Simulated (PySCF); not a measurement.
**One shape, several levels: quartet SiBr**

Wanted: a comparison of 6 runs (U-r2SCAN/def2-TZVPPD, U-revPBE/def2-TZVPPD, UB3LYP/def2-TZVPPD, UPBE0/def2-TZVPPD, UTPSS/def2-TZVPPD, UCCSD(T)/def2-TZVPPD) of quartet SiBr. 

Program for the calculation: PySCF 2.14.0.

### 1 Starting point

The species is SiBr (2 atoms), meant as a quartet with charge 0. SMILES of the parent species: `[Si]Br`. Geometry: relaxed at GFN2-xTB. That shape belongs to the parent species and isn't relaxed for this state.

Bond lengths: Si1–Br2 2.343 Å.

### 2 A single-point energy at U-r2SCAN/def2-TZVPPD (run 1)

job.py reads:

```python
from pyscf import gto, dft

mol = gto.M(
    atom='''
Si     0.000000     0.000000     0.000000
Br     0.000000     0.000000     2.342620
''',
    basis='def2-tzvppd',
    max_memory=1860,
    spin=3,
    verbose=4,
)

myscf = dft.UKS(mol, xc='r2scan')
myscf.grids.level = 5
myscf.conv_tol = 1e-10
myscf.kernel()
if not myscf.converged:
    myscf = myscf.newton().run(myscf.mo_coeff, myscf.mo_occ)

e_tot = myscf.e_tot
print('E = %.10f Eh' % e_tot)
```

On the command line:

```
$ OMP_NUM_THREADS=1 python job.py
```

Log:

```text
PySCF version 2.14.0

[INPUT] num. atoms = 2
[INPUT] num. electrons = 49
[INPUT] charge = 0
[INPUT] spin (= nelec alpha-beta = 2S) = 3
[INPUT] symmetry False subgroup None
[INPUT] Mole.unit = angstrom
[INPUT] Symbol           X                Y                Z      unit          X                Y                Z       unit  Magmom
[INPUT]  1 Si     0.000000000000   0.000000000000   0.000000000000 AA    0.000000000000   0.000000000000   0.000000000000 Bohr   0.0
[INPUT]  2 Br     0.000000000000   0.000000000000   2.342620000000 AA    0.000000000000   0.000000000000   4.426910213929 Bohr   0.0

nuclear repulsion = 110.68668130162
number of shells = 35
number of NR pGTOs = 181
number of NR cGTOs = 105
basis = def2-tzvppd
ecp = {}

[... 37 lines left out ...]
[... the frontier-level lines of each cycle are left out ...]
[... 11 lines left out ...]
[... 11 lines left out ...]
[... 11 lines left out ...]
[... 11 lines left out ...]
[... 1 line left out ...]
cycle= 9 E= -2863.48397479588  delta_E= -1.95e-08  |g|= 3.84e-05  |ddm|= 0.000203


cycle= 10 E= -2863.4839747975  delta_E= -1.62e-09  |g|= 6.52e-06  |ddm|= 7.33e-05


cycle= 11 E= -2863.48397479758  delta_E= -7.69e-11  |g|= 3.11e-06  |ddm|= 2.36e-05


Extra cycle  E= -2863.48397479756  delta_E= 1.55e-11  |g|= 5.21e-06  |ddm|= 1.07e-05
converged SCF energy = -2863.48397479756  <S^2> = 3.7543979  2S+1 = 4.0021984
E = -2863.4839747976 Eh
```

Run time: 36 s. Hardware: 1 thread of Arm Neoverse V1, shared host; peak memory 0.56 GiB.

### 3 A single-point energy at U-revPBE/def2-TZVPPD (run 2)

job.py reads:

```python
from pyscf import gto, dft

molecule = gto.M(
    atom='Si 0.000000 0.000000 0.000000; Br 0.000000 0.000000 2.342620',
    basis='def2-tzvppd',
    verbose=3,
    charge=0,
    spin=3,
    max_memory=1860,
)

mf = dft.UKS(molecule)
mf.xc = 'revpbe'
mf.conv_tol = 1e-10
mf.grids.level = 5
mf.kernel()
if not mf.converged:
    mf = mf.newton().run(mf.mo_coeff, mf.mo_occ)

e_tot = mf.e_tot
print('Final energy', e_tot)
```

On the command line:

```
$ OMP_NUM_THREADS=1 python job.py
```

Log:

```text
WARN: HOMO -0.127610947788805 >= LUMO -0.282660548550595

WARN: HOMO -0.192684443486823 >= LUMO -0.281834694519777

WARN: HOMO -0.173118553004109 >= LUMO -0.255774586924042

WARN: HOMO -0.177551333843605 >= LUMO -0.254446779458734

WARN: HOMO -0.175380052604145 >= LUMO -0.251611295691012

WARN: HOMO -0.175734648811732 >= LUMO -0.251265340300639

WARN: HOMO -0.175783034596948 >= LUMO -0.251238291651735

WARN: HOMO -0.175770296549743 >= LUMO -0.251207086863106

WARN: HOMO -0.175781108298266 >= LUMO -0.251211937585872

WARN: HOMO -0.175783121582645 >= LUMO -0.25121308921304

WARN: HOMO -0.175782428054911 >= LUMO -0.251212500215514

converged SCF energy = -2863.24560819606  <S^2> = 3.7524432  2S+1 = 4.0012214
Final energy -2863.2456081960554
```

Run time: 15 s. Hardware: 1 thread of Arm Neoverse V1, shared host; peak memory 0.52 GiB.

Runs 3 to 5 aren't shown in full; the table further down has their settings and results.

### 4 The energy at UCCSD(T)/def2-TZVPPD (run 6)

calc.py reads:

```python
from pyscf import gto, scf, cc

mol = gto.Mole()
mol.atom = 'Si 0.000000 0.000000 0.000000; Br 0.000000 0.000000 2.342620'
mol.basis = 'def2-tzvppd'
mol.spin = 3
mol.verbose = 3
mol.max_memory = 1860
mol.build()

calc0 = scf.UHF(mol)
calc0.conv_tol = 1e-10
calc0.kernel()
if not calc0.converged:
    calc0 = calc0.newton().run(calc0.mo_coeff, calc0.mo_occ)

mycc = cc.CCSD(calc0, frozen=14)
mycc.kernel()
e_t = mycc.ccsd_t()
e_final = mycc.e_tot + e_t
print('E = %.10f Eh' % e_final)
```

On the command line:

```
$ OMP_NUM_THREADS=1 python calc.py
```

Log:

```text
WARN: HOMO -0.0498564452115872 >= LUMO -0.335419729900917

converged SCF energy = -2861.26991081222  <S^2> = 3.761691  2S+1 = 4.0058413
E(UCCSD) = -2861.609149501599  E_corr = -0.3392386893828572
UCCSD(T) correction = -0.0133942915759874
E = -2861.6225437932 Eh
```

Wall time 4.5 min (1 thread of Arm Neoverse V1, shared host); peak memory 3 GiB.

### 5 The series

| run | level | integration grid | frozen core orbitals | energy (Eh) | dipole moment (D) of the reference | HOMO energy (eV) | ⟨S²⟩ | wall time |
| --- | --- | --- | --- | --- | --- | --- | --- | --- |
| 1 | U-r2SCAN/def2-TZVPPD | 5 | – | -2863.483975 | 0.85 | -5.19 | 3.754 | 36 s |
| 2 | U-revPBE/def2-TZVPPD | 5 | – | -2863.245608 | 0.48 | -4.78 | 3.752 | 15 s |
| 3 | UB3LYP/def2-TZVPPD | 5 | – | -2863.561402 | 0.53 | -5.49 | 3.754 | 19 s |
| 4 | UPBE0/def2-TZVPPD | 5 | – | -2863.102656 | 0.66 | -5.90 | 3.754 | 20 s |
| 5 | UTPSS/def2-TZVPPD | 5 | – | -2863.451175 | 0.59 | -4.92 | 3.753 | 37 s |
| 6 | UCCSD(T)/def2-TZVPPD | – | 14 | -2861.622544 | 1.43 | -8.89 | 3.762 | 4.5 min |

### 6 Outcome

| quantity | value |
| --- | --- |
| run 6: total energy | -2861.62254 Eh |
| run 6: dipole moment (Hartree–Fock density) | 1.43 D |
| run 6: HOMO energy (Hartree–Fock orbitals) (highest over α and β) | -8.89 eV |
| run 6: LUMO energy (Hartree–Fock orbitals) (lowest over α and β) | -1.85 eV |
| run 6: correlation energy (14 core orbitals frozen) | -352.6 mEh |
| run 6: (T) correction | -13.39 mEh |
| run 6: ⟨S²⟩ of the reference determinant | 3.762 |
| run 6: T1 diagnostic | 0.019 |

**Reading.** Over runs 1, 2, 3, 4, 5 the dipole moment (its size) runs from 0.48 D (U-revPBE/def2-TZVPPD) to 0.85 D (U-r2SCAN/def2-TZVPPD). Totals of different functionals can't be ranked against each other. All runs together took 6.6 min, the longest 4.5 min.
